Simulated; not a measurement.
# Ge: what a guessed cell relaxes into, part 3 of 4

The task: take a trial cell of Ge to zero force and stress.

DFT PBE, scalar-relativistic, plane waves, PAW. Earlier steps stand in the parts before.

## 4. Final relaxation

The end of the coarse run is made exact in the group found at a tolerance of 0.06 Å and reduced to its primitive cell.

Input file input.yaml:

```yaml
crystal:
  lattice:
    - [9.1146463736, 0.0, 0.0]
    - [0.0, 9.1146463736, 0.0]
    - [0.0, 0.0, 4.2920079323]
  atoms:
    - { symbol: Ge, position: [0.5, 0.9383074221, 0.0] }
    - { symbol: Ge, position: [0.5, 0.0616925779, 0.5] }
    - { symbol: Ge, position: [0.0616925779, 0.5, 0.75] }
    - { symbol: Ge, position: [0.9383074221, 0.5, 0.25] }
    - { symbol: Ge, position: [0.5, 0.668140629, 0.0] }
    - { symbol: Ge, position: [0.5, 0.331859371, 0.5] }
    - { symbol: Ge, position: [0.331859371, 0.5, 0.75] }
    - { symbol: Ge, position: [0.668140629, 0.5, 0.25] }
basis:
  ecutwfc: 420
kpoints:
  mp_grid: { grid: [4, 4, 10] }
hamiltonian:
  xc: pbe
scf:
  occupations: { method: gaussian, width: 0.1 }
output:
  forces: true
  stress: true
  eigenvalues: true
relax:
  adjacent_minimum: "off"
  f_tol: 0.01
  max_steps: 80
  cell: { stress_tol: 0.05 }
```

Command:

```sh
> dft run input.yaml --threads 1 --pin off --max-ram 2560MiB --backend cpu --events-out ev --progress --plain --runs-dir out
```

What it wrote:

```text
Warning: RAYON_NUM_THREADS=1 ignored (pool sized by the plan → 1); use --threads N
Engine: dft, aarch64-unknown-linux-gnu
Pseudopotentials: kind: paw
Pseudopotential: Ge, paw, valence charge 14, recommended cutoff 420 eV (normal), Ge.paw
Functional definition: PBE
  parameter kappa = 0.804
  parameter beta = 0.06672455060314922
  exchange = pbe_x(kappa = kappa, mu = beta*pi^2/3)
  correlation = pbe_c(beta = beta)
Crystal: 8 atoms, lattice volume = 356.566 Å³
Basis set: ecut = 420 eV, 6947 PW (Γ), exchange–correlation on 128×128×60 points (8 copies of the dense FFT grid, shifted against one another)
Bands: 68, of which v1, the nominal top of the filled ones, is band 56 counted from 1 (55 counted from 0)
Symmetry: 8 space group operations
Space group: P4322 (ITA 95), of the structure as read, at distance tolerance 7.1e-5 Å
k-points: 36 of 160
Non-local potential: Ge, projectors of the file, l = 0: 2, l = 1: 2, l = 2: 3, l = 3: 1
PAW form: soft (Blöchl's): semilocal exchange-correlation on the pseudo side does not see the compensation charge
PAW one-centre angular grid: Ge, 590 points (default); XC on 64 Gauss nodes
Initial density: superposition of atomic densities (neutral atoms: chi_scale 0, normalization atom), corrected by the library's trained network
Initial wavefunctions: pseudopotential atomic-orbital guess
Functional: x = pbe(κ = 0.804, μ = 0.2195149727645171), c = pbe(β = 0.06672455060314922)
SCF iter   1: F=—  HF=-34354.439007 eV  |F-HF|=—  |Δ(HF+E_count)|=         —  Δρ=1.69e-3  dr2=1.54e-2  ethr=1.77e-3  ⟨swp⟩=6.3  Hψ=8994  notcnv=0  defer=2
preconditioner: auto → LDOS  [metal: Δε(μ)=0.078 eV  Ē_g=21.712 eV  σ=0.100 eV  W_gap=0.40  n_scr=78 (ndim 8)  ℏωp=20.8 eV  f_vac=0.382  D(μ)=2.79/eV (n_scr^D=8)  β→1.0]
SCF iter   2: F=—  HF=-34354.446937 eV  |F-HF|=—  |Δ(HF+E_count)|=   7.93e-3  Δρ=9.71e-4  dr2=5.81e-3  ethr=1.37e-5  ⟨swp⟩=2.0  Hψ=4920  notcnv=0  defer=121
SCF iter   3: F=—  HF=-34354.445067 eV  |F-HF|=—  |Δ(HF+E_count)|=   1.87e-3  Δρ=2.60e-4  dr2=4.95e-4  ethr=5.19e-6  ⟨swp⟩=2.0  Hψ=4293  notcnv=0  defer=121
SCF iter   4: F=—  HF=-34354.444956 eV  |F-HF|=—  |Δ(HF+E_count)|=   1.11e-4  Δρ=6.44e-5  dr2=3.52e-5  ethr=4.42e-7  ⟨swp⟩=2.0  Hψ=4196  notcnv=0  defer=121
SCF iter   5: F=—  HF=-34354.445194 eV  |F-HF|=—  |Δ(HF+E_count)|=   2.38e-4  Δρ=2.31e-5  dr2=1.48e-6  ethr=3.14e-8  ⟨swp⟩=3.0  Hψ=4506  notcnv=0  defer=121
SCF iter   6: F=-34354.445193 eV  HF=-34354.445193 eV  |F-HF|=6.35e-8  |Δ(HF+E_count)|=   4.87e-7  Δρ=3.83e-6  dr2=4.81e-8  ethr=8.93e-11  ⟨swp⟩=9.3  Hψ=11888  notcnv=0
SCF 1 converged in 6 iterations: F = -34354.445193 eV  dr2 = 4.81e-8
relax step   1: F+E_penalty+E_count = -34354.44519338 eV  Δ(F+E_penalty+E_count) = +0.000e0 eV  max|allowed force component| = 7.791e-2 eV/Å  Δτ_max = 0.0000 Å  P = -0.231 GPa  Ω = 356.566 Å³  (6 SCF iters, dr2 threshold 1.00e-7 eV, accepted)
Crystal: 8 atoms, lattice volume = 354.190 Å³
Basis set: ecut = 420 eV, 6857 PW (Γ), exchange–correlation on 128×128×60 points (8 copies of the dense FFT grid, shifted against one another)
Initial density: handed on by an earlier stage of this run
Initial wavefunctions: those handed on with the density
iter 1 solved again at ethr=5.06e-6 eV; its pass at ethr=3.10e-3 eV (dr2=5.66e-3 eV) is discarded
SCF iter   1: F=—  HF=-34354.531528 eV  |F-HF|=—  |Δ(HF+E_count)|=         —  Δρ=1.24e-3  dr2=5.70e-3  ethr=5.06e-6  ⟨swp⟩=1.5  Hψ=13379  notcnv=0
preconditioner: auto → LDOS  [metal: Δε(μ)=0.098 eV  Ē_g=21.751 eV  σ=0.100 eV  W_gap=0.45  n_scr=78 (ndim 8)  ℏωp=20.9 eV  f_vac=0.385  D(μ)=3.52/eV (n_scr^D=8)  β→1.0]
SCF iter   2: F=—  HF=-34354.530971 eV  |F-HF|=—  |Δ(HF+E_count)|=   5.56e-4  Δρ=3.23e-4  dr2=1.00e-3  ethr=5.06e-6  ⟨swp⟩=2.0  Hψ=3025  notcnv=0
SCF iter   3: F=—  HF=-34354.530778 eV  |F-HF|=—  |Δ(HF+E_count)|=   1.93e-4  Δρ=9.18e-5  dr2=3.41e-5  ethr=8.93e-7  ⟨swp⟩=2.2  Hψ=4247  notcnv=0
SCF iter   4: F=—  HF=-34354.530995 eV  |F-HF|=—  |Δ(HF+E_count)|=   2.16e-4  Δρ=3.06e-5  dr2=3.33e-6  ethr=3.05e-8  ⟨swp⟩=2.0  Hψ=4471  notcnv=0
SCF iter   5: F=-34354.530994 eV  HF=-34354.530994 eV  |F-HF|=5.20e-9  |Δ(HF+E_count)|=   5.03e-7  Δρ=9.15e-6  dr2=3.65e-7  ethr=7.14e-10  ⟨swp⟩=7.4  Hψ=10838  notcnv=0
SCF 2 converged in 5 iterations: F = -34354.530994 eV  dr2 = 3.65e-7
relax step   2: F+E_penalty+E_count = -34354.53099403 eV  Δ(F+E_penalty+E_count) = -8.580e-2 eV  max|allowed force component| = 1.042e-1 eV/Å  Δτ_max = 0.0308 Å  P = -0.119 GPa  Ω = 354.190 Å³  energy of the carried Pulay correction = +2.018e-4 eV  (5 SCF iters, dr2 threshold 8.00e-7 eV, accepted)
Crystal: 8 atoms, lattice volume = 349.899 Å³
Basis set: ecut = 420 eV, 6805 PW (Γ), exchange–correlation on 128×128×60 points (8 copies of the dense FFT grid, shifted against one another)
iter 1 solved again at ethr=1.55e-4 eV; its pass at ethr=3.10e-3 eV (dr2=1.73e-1 eV) is discarded
SCF iter   1: F=—  HF=-34354.518348 eV  |F-HF|=—  |Δ(HF+E_count)|=         —  Δρ=3.85e-3  dr2=1.76e-1  ethr=1.55e-4  ⟨swp⟩=1.8  Hψ=11150  notcnv=0
preconditioner: auto → LDOS  [metal: Δε(μ)=0.008 eV  Ē_g=21.787 eV  σ=0.100 eV  W_gap=0.04  n_scr=78 (ndim 8)  ℏωp=21.0 eV  f_vac=0.389  D(μ)=4.91/eV (n_scr^D=22)  β→1.0]
SCF iter   2: F=—  HF=-34354.497917 eV  |F-HF|=—  |Δ(HF+E_count)|=   2.04e-2  Δρ=1.03e-3  dr2=5.32e-3  ethr=1.55e-4  ⟨swp⟩=2.2  Hψ=3153  notcnv=0
SCF iter   3: F=—  HF=-34354.497203 eV  |F-HF|=—  |Δ(HF+E_count)|=   7.14e-4  Δρ=4.35e-4  dr2=1.52e-3  ethr=4.75e-6  ⟨swp⟩=2.0  Hψ=4570  notcnv=0  defer=3
SCF iter   4: F=—  HF=-34354.496804 eV  |F-HF|=—  |Δ(HF+E_count)|=   3.99e-4  Δρ=1.33e-4  dr2=2.24e-4  ethr=1.36e-6  ⟨swp⟩=2.0  Hψ=4380  notcnv=0  defer=3
SCF iter   5: F=—  HF=-34354.497033 eV  |F-HF|=—  |Δ(HF+E_count)|=   2.29e-4  Δρ=3.11e-5  dr2=4.45e-6  ethr=2.00e-7  ⟨swp⟩=3.0  Hψ=4526  notcnv=0  defer=3
SCF iter   6: F=-34354.497033 eV  HF=-34354.497033 eV  |F-HF|=1.27e-7  |Δ(HF+E_count)|=   4.18e-8  Δρ=9.45e-6  dr2=5.55e-7  ethr=7.14e-10  ⟨swp⟩=8.1  Hψ=11279  notcnv=0
SCF 3 converged in 6 iterations: F = -34354.497033 eV  dr2 = 5.55e-7
relax step   3: F+E_penalty+E_count = -34354.49703295 eV  Δ(F+E_penalty+E_count) = +3.396e-2 eV  max|allowed force component| = 1.118e0 eV/Å  Δτ_max = 0.0342 Å  P = +0.568 GPa  Ω = 349.899 Å³  energy of the carried Pulay correction = +5.695e-4 eV  (6 SCF iters, dr2 threshold 8.00e-7 eV, rejected (line search))
[... 15 lines left out ...]
relax step   4: F+E_penalty+E_count = -34354.58812591 eV  Δ(F+E_penalty+E_count) = -5.713e-2 eV  max|allowed force component| = 5.942e-2 eV/Å  Δτ_max = 0.0120 Å  P = -0.003 GPa  Ω = 352.891 Å³  energy of the carried Pulay correction = +3.126e-4 eV  (10 SCF iters, accepted)
[... 10 lines left out ...]
relax step   5: F+E_penalty+E_count = -34354.63767671 eV  Δ(F+E_penalty+E_count) = -4.955e-2 eV  max|allowed force component| = 6.019e-2 eV/Å  Δτ_max = 0.0160 Å  P = +0.136 GPa  Ω = 351.768 Å³  energy of the carried Pulay correction = +4.088e-4 eV  (5 SCF iters, dr2 threshold 8.00e-7 eV, accepted)
[... 11 lines left out ...]
relax step   6: F+E_penalty+E_count = -34354.57455755 eV  Δ(F+E_penalty+E_count) = +6.312e-2 eV  max|allowed force component| = 4.573e-1 eV/Å  Δτ_max = 0.0385 Å  P = -0.287 GPa  Ω = 361.674 Å³  energy of the carried Pulay correction = -4.292e-4 eV  (6 SCF iters, dr2 threshold 2.99e-7 eV, rejected (line search))
[... 14 lines left out ...]
relax step   7: F+E_penalty+E_count = -34354.65104847 eV  Δ(F+E_penalty+E_count) = -1.337e-2 eV  max|allowed force component| = 4.118e-2 eV/Å  Δτ_max = 0.0125 Å  P = +0.049 GPa  Ω = 354.202 Å³  energy of the carried Pulay correction = +2.007e-4 eV  (9 SCF iters, accepted)
[... 9 lines left out ...]
relax step   8: F+E_penalty+E_count = -34354.65128143 eV  Δ(F+E_penalty+E_count) = -2.330e-4 eV  max|allowed force component| = 1.979e-2 eV/Å  Δτ_max = 0.0043 Å  P = -0.032 GPa  Ω = 355.490 Å³  energy of the carried Pulay correction = +9.121e-5 eV  (4 SCF iters, dr2 threshold 1.06e-7 eV, accepted)
[... 9 lines left out ...]
relax step   9: F+E_penalty+E_count = -34354.65141620 eV  Δ(F+E_penalty+E_count) = -1.348e-4 eV  max|allowed force component| = 5.287e-3 eV/Å  Δτ_max = 0.0016 Å  P = -0.003 GPa  Ω = 355.118 Å³  energy of the carried Pulay correction = +1.228e-4 eV  (4 SCF iters, dr2 threshold 2.45e-8 eV, accepted)
Basis set: ecut = 420 eV, 6965 PW (Γ), exchange–correlation on 128×128×54 points (8 copies of the dense FFT grid, shifted against one another)
Initial wavefunctions: pseudopotential atomic-orbital guess (no wavefunctions were taken with the density)
iter 1 solved again at ethr=6.52e-7 eV; its pass at ethr=3.10e-3 eV (dr2=7.31e-4 eV) is discarded
SCF iter   1: F=—  HF=-34354.544013 eV  |F-HF|=—  |Δ(HF+E_count)|=         —  Δρ=1.20e-3  dr2=6.04e-4  ethr=6.52e-7  ⟨swp⟩=2.6  Hψ=14045  notcnv=0
preconditioner: auto → LDOS  [metal: Δε(μ)=0.072 eV  Ē_g=21.678 eV  σ=0.100 eV  W_gap=0.38  n_scr=78 (ndim 8)  ℏωp=20.9 eV  f_vac=0.395  D(μ)=3.35/eV (n_scr^D=8)  β→1.0]
SCF iter   2: F=—  HF=-34354.652154 eV  |F-HF|=—  |Δ(HF+E_count)|=   1.08e-1  Δρ=1.45e-4  dr2=4.70e-4  ethr=5.39e-7  ⟨swp⟩=3.2  Hψ=4070  notcnv=0  defer=2
SCF iter   3: F=—  HF=-34354.648793 eV  |F-HF|=—  |Δ(HF+E_count)|=   3.36e-3  Δρ=1.32e-4  dr2=8.15e-5  ethr=4.20e-7  ⟨swp⟩=2.0  Hψ=3038  notcnv=0  defer=6
SCF iter   4: F=—  HF=-34354.652126 eV  |F-HF|=—  |Δ(HF+E_count)|=   3.33e-3  Δρ=3.28e-5  dr2=7.90e-6  ethr=7.28e-8  ⟨swp⟩=2.9  Hψ=3426  notcnv=0  defer=7
SCF iter   5: F=—  HF=-34354.652311 eV  |F-HF|=—  |Δ(HF+E_count)|=   1.85e-4  Δρ=8.31e-6  dr2=3.47e-7  ethr=7.06e-9  ⟨swp⟩=2.6  Hψ=4468  notcnv=0  defer=7
SCF iter   6: F=—  HF=-34354.652312 eV  |F-HF|=—  |Δ(HF+E_count)|=   1.26e-6  Δρ=2.55e-6  dr2=5.50e-8  ethr=3.10e-10  ⟨swp⟩=2.6  Hψ=4499  notcnv=0  defer=7
SCF iter   7: F=—  HF=-34354.652312 eV  |F-HF|=—  |Δ(HF+E_count)|=   6.10e-9  Δρ=7.81e-7  dr2=3.63e-9  ethr=4.91e-11  ⟨swp⟩=2.0  Hψ=4437  notcnv=0  defer=7
SCF iter   8: F=—  HF=-34354.652312 eV  |F-HF|=—  |Δ(HF+E_count)|=   1.31e-9  Δρ=1.57e-7  dr2=2.63e-10  ethr=3.24e-12  ⟨swp⟩=2.0  Hψ=4421  notcnv=0  defer=7
SCF iter   9: F=-34354.652312 eV  HF=-34354.652312 eV  |F-HF|=2.91e-11  |Δ(HF+E_count)|=  1.46e-11  Δρ=5.15e-8  dr2=1.15e-11  ethr=1.00e-12  ⟨swp⟩=6.8  Hψ=8509  notcnv=0
SCF 10 converged in 9 iterations: F = -34354.652312 eV  dr2 = 1.15e-11
relax step  10: F+E_penalty+E_count = -34354.65231221 eV  Δ(F+E_penalty+E_count) = -8.960e-4 eV  max|allowed force component| = 5.272e-3 eV/Å  Δτ_max = 0.0000 Å  P = +0.008 GPa  Ω = 355.118 Å³  stress off target by 1.52e-2 GPa  SCF on the basis re-selected at this cell (its energy is not comparable with the rows above)  (9 SCF iters)
basis re-selected at this cell: Δ(F+E_penalty+E_count) = -8.960e-4 eV, ΔP = +0.011 GPa vs the last step (what re-selecting the basis moved, of the pressure what is left beyond the Pulay correction that the steps carried, after the strain that the cell walked since its last selection, with what the two solves' SCF thresholds leave and, on support functions, any second-order correction that the steps lacked; it is no measure of the basis error at this ecutwfc). The dense FFT grid was sized anew with the basis: this SCF ran on 64×64×27 points, the steps before it on 64×64×30, so part of this shift can come from that change (see relax.cell in the input reference). This SCF's stress stands 1.52e-2 GPa from its target on what of the cell is left free (relax.cell.stress_tol is 5.00e-2 GPa) and its largest allowed force component is 5.27e-3 eV/Å (relax.f_tol is 1.00e-2 eV/Å): within both
SCF converged after 9 iterations
Free energy (F): -34354.652312 eV
Harris-Foulkes:  -34354.652312 eV  (|F-HF|=2.91e-11)
Internal energy: -34354.635534 eV  (E = F + TS)
E sigma→0 (E₀):  -34354.643923 eV
Entropy (-TS):   -0.016779 eV (-2.097 meV/atom)
Fermi energy:    2.150334 eV
--- Per-component energies (eV) ---
  E_band       = -1900.491503
  E_kinetic    = 878.241344
  E_local      = -31402.169871  (includes V_loc(G=0)·N_el)
  E_nonlocal   = 3334.210025
  E_hartree    = 14135.905248
  E_xc         = -597.240214
  E_vxc        = -506.083752  (∫ρ·V_xc dr)
  E_paw        = -16144.128752  (= ΣΔE_a)
  E_vpaw       = -2476.502451  (= ΣTr[D̂ρ^β])
  E_aug_tail   = 0.002683  (compensation charges beyond the density's cutoff)
  E_ewald      = -4559.455995
  E_smearing   = -0.016779  (= −TS)
  E_closure    = -0.000000  (closes the sum)
  Σ components = -34354.652312   (vs F -34354.652312, Δ=0.00e0)
--- Forces (eV/Å), atoms counted from 1 ---
  atom   1  Ge    -0.00000000    -0.00068969    -0.00000000
  atom   2  Ge     0.00000000     0.00068969     0.00000000
  atom   3  Ge     0.00068969    -0.00000000     0.00000000
  atom   4  Ge    -0.00068969     0.00000000     0.00000000
  atom   5  Ge     0.00000000     0.00527161    -0.00000000
  atom   6  Ge    -0.00000000    -0.00527161    -0.00000000
  atom   7  Ge    -0.00527161     0.00000000     0.00000000
  atom   8  Ge     0.00527161    -0.00000000     0.00000000
  max |Σ_I F_I| component: 5.90e-17 eV/Å
--- Stress (GPa, compression-positive) ---
        0.015202      -0.000000      -0.000000
       -0.000000       0.015202      -0.000000
       -0.000000      -0.000000      -0.006536
  P = ⅓ Tr σ = 0.0080 GPa (0.080 kbar)
--- Band table (eV; the first three rows and the last of 36) ---
  k-point 0: bands = ["-22.8332", "-22.8029", "-22.8029", "-22.7831", "-22.7628", "-22.7500", "-22.7500", "-22.7490", "-22.7209", "-22.6966", "-22.6966", "-22.6864", "-22.6773", "-22.6773", "-22.6762", "-22.6482", "-22.6147", "-22.6147", "-22.6071", "-22.5995", "-22.5995", "-22.5482", "-22.5427", "-22.5349", "-22.4954", "-22.4953", "-22.4741", "-22.4741", "-22.4553", "-22.4553", "-22.4037", "-22.3975", "-22.3439", "-22.3439", "-22.3378", "-22.3378", "-22.3272", "-22.3196", "-22.2526", "-22.2520", "-9.4233", "-8.7508", "-8.0926", "-6.9309", "-6.9309", "-3.6060", "-2.7707", "-2.7707", "-1.1153", "-0.6050", "0.2469", "0.2469", "0.6590", "0.6590", "2.7407", "2.7407", "3.4069", "3.5671", "3.5671", "3.8084", "4.4722", "4.4955", "4.8228", "4.8228", "5.2515", "5.4153", "6.4374", "6.7625"]
  k-point 1: bands = ["-22.8327", "-22.8065", "-22.7993", "-22.7830", "-22.7624", "-22.7509", "-22.7492", "-22.7485", "-22.7211", "-22.7041", "-22.6896", "-22.6864", "-22.6771", "-22.6769", "-22.6763", "-22.6483", "-22.6199", "-22.6126", "-22.6075", "-22.6073", "-22.5919", "-22.5504", "-22.5450", "-22.5361", "-22.4958", "-22.4949", "-22.4686", "-22.4644", "-22.4577", "-22.4565", "-22.4009", "-22.3951", "-22.3409", "-22.3408", "-22.3391", "-22.3386", "-22.3385", "-22.3320", "-22.2452", "-22.2452", "-9.3482", "-8.6625", "-8.0039", "-7.0250", "-6.7779", "-3.6036", "-2.9431", "-2.7586", "-1.0994", "-0.5666", "-0.1026", "0.1355", "0.3152", "0.3868", "1.8850", "2.9791", "3.3328", "3.4508", "3.9771", "4.0165", "4.2983", "4.3597", "5.2766", "5.3116", "5.3619", "5.4223", "6.1600", "6.5317"]
  k-point 2: bands = ["-22.8311", "-22.8102", "-22.7956", "-22.7828", "-22.7611", "-22.7510", "-22.7491", "-22.7472", "-22.7214", "-22.7107", "-22.6862", "-22.6848", "-22.6769", "-22.6766", "-22.6750", "-22.6488", "-22.6244", "-22.6140", "-22.6133", "-22.6089", "-22.5836", "-22.5576", "-22.5522", "-22.5394", "-22.4964", "-22.4936", "-22.4634", "-22.4612", "-22.4526", "-22.4460", "-22.3933", "-22.3887", "-22.3633", "-22.3563", "-22.3413", "-22.3410", "-22.3303", "-22.3303", "-22.2355", "-22.2349", "-9.1283", "-8.4004", "-7.7389", "-7.1005", "-6.5672", "-3.6221", "-3.3606", "-3.0419", "-1.0896", "-1.0841", "-0.5139", "-0.4657", "0.4494", "0.6252", "1.1846", "2.1224", "2.8013", "3.2428", "3.7215", "4.1396", "4.3946", "4.4200", "5.0753", "5.2744", "5.7986", "5.8009", "6.8131", "7.2621"]
  k-point 35: bands = ["-22.8213", "-22.8213", "-22.7872", "-22.7872", "-22.7554", "-22.7554", "-22.7444", "-22.7444", "-22.7179", "-22.7179", "-22.6875", "-22.6875", "-22.6773", "-22.6773", "-22.6542", "-22.6542", "-22.6192", "-22.6192", "-22.6026", "-22.6026", "-22.5950", "-22.5950", "-22.5596", "-22.5596", "-22.4875", "-22.4875", "-22.4811", "-22.4811", "-22.4160", "-22.4160", "-22.4068", "-22.4068", "-22.3612", "-22.3612", "-22.3601", "-22.3601", "-22.2606", "-22.2606", "-22.2602", "-22.2602", "-7.8614", "-7.8614", "-6.8369", "-6.8369", "-6.0096", "-6.0096", "-4.0306", "-4.0306", "-1.2282", "-1.2282", "-0.8319", "-0.8319", "-0.2458", "-0.2458", "1.6606", "1.6606", "2.4589", "2.4589", "3.3868", "3.3868", "4.1316", "4.1316", "4.9816", "4.9816", "6.1279", "6.1279", "6.1985", "6.1985"]
--- Relaxed structure (9 steps of the walk, 7 accepted, 1 SCFs on fresh bases) ---
  F+E_penalty+E_count = -34354.65231221 eV   max|allowed force component| = 5.272e-3 eV/Å   (the final SCF, on the basis selected at the relaxed cell)
  cell:  # Å, volume = 355.1179 Å³
    - [9.52798714072105, 2.9706272981081418e-33, 0.0]
    - [2.9706272981081418e-33, 9.52798714072105, 5.9412545962162836e-33]
    - [0.0, 2.7976852649635443e-33, 3.9117418488348554]
  atoms:
    - { symbol: Ge, position: [0.5, 0.9308766823709983, -7.011323337635223e-35] }
    - { symbol: Ge, position: [0.5, 0.06912331762900145, 0.5000000000000001] }
    - { symbol: Ge, position: [0.06912331762900145, 0.5, 0.7500000000000002] }
    - { symbol: Ge, position: [0.9308766823709983, 0.5, 0.25000000000000006] }
    - { symbol: Ge, position: [0.5, 0.6694041014911513, -9.254946805678491e-35] }
    - { symbol: Ge, position: [0.5, 0.3305958985088485, 0.5000000000000001] }
    - { symbol: Ge, position: [0.3305958985088485, 0.5, 0.7500000000000002] }
    - { symbol: Ge, position: [0.6694041014911513, 0.5, 0.25000000000000006] }
```

Wall time 16 min (1 thread of Arm Neoverse V1, shared host); peak memory 0.84 GiB.

Step by step:

| step | energy from step 1 (eV/cell) | largest force component (eV/Å) | pressure (GPa) | volume (Å³) |
| --- | --- | --- | --- | --- |
| 1 | 0.0000 | 0.0779 | -0.23 | 356.57 |
| 2 | -0.0858 | 0.1042 | -0.12 | 354.19 |
| 3 | -0.0518 | 1.1178 | 0.57 | 349.90 |
| 4 | -0.1429 | 0.0594 | 0.00 | 352.89 |
| 5 | -0.1925 | 0.0602 | 0.14 | 351.77 |
| 6 | -0.1294 | 0.4573 | -0.29 | 361.67 |
| 7 | -0.2059 | 0.0412 | 0.05 | 354.20 |
| 8 | -0.2061 | 0.0198 | -0.03 | 355.49 |
| 9 | -0.2062 | 0.0053 | 0.00 | 355.12 |
| 10 | -0.2071 | 0.0053 | 0.01 | 355.12 |

Step 1 is the start. Step 10 repeats the geometry before it on a plane-wave basis chosen anew for that cell, so its energy need not be comparable with the rows above. Steps 3, 6 were tried and not accepted.

|  | before | after | change |
| --- | --- | --- | --- |
| a (Å) | 9.115 | 9.528 | +4.5 % |
| b (Å) | 9.115 | 9.528 | +4.5 % |
| c (Å) | 4.292 | 3.912 | -8.9 % |
| volume (Å³/atom) | 44.57 | 44.39 | -0.4 % |
| shortest distance (Å) | 2.418 | 2.358 | -2.5 % |
| space group (0.01 Å) | P4_322 | P4_322 | same |

The run keeps the 8 symmetry operations of the start, so it could not have lowered the symmetry.

[end of part 3 of 4]
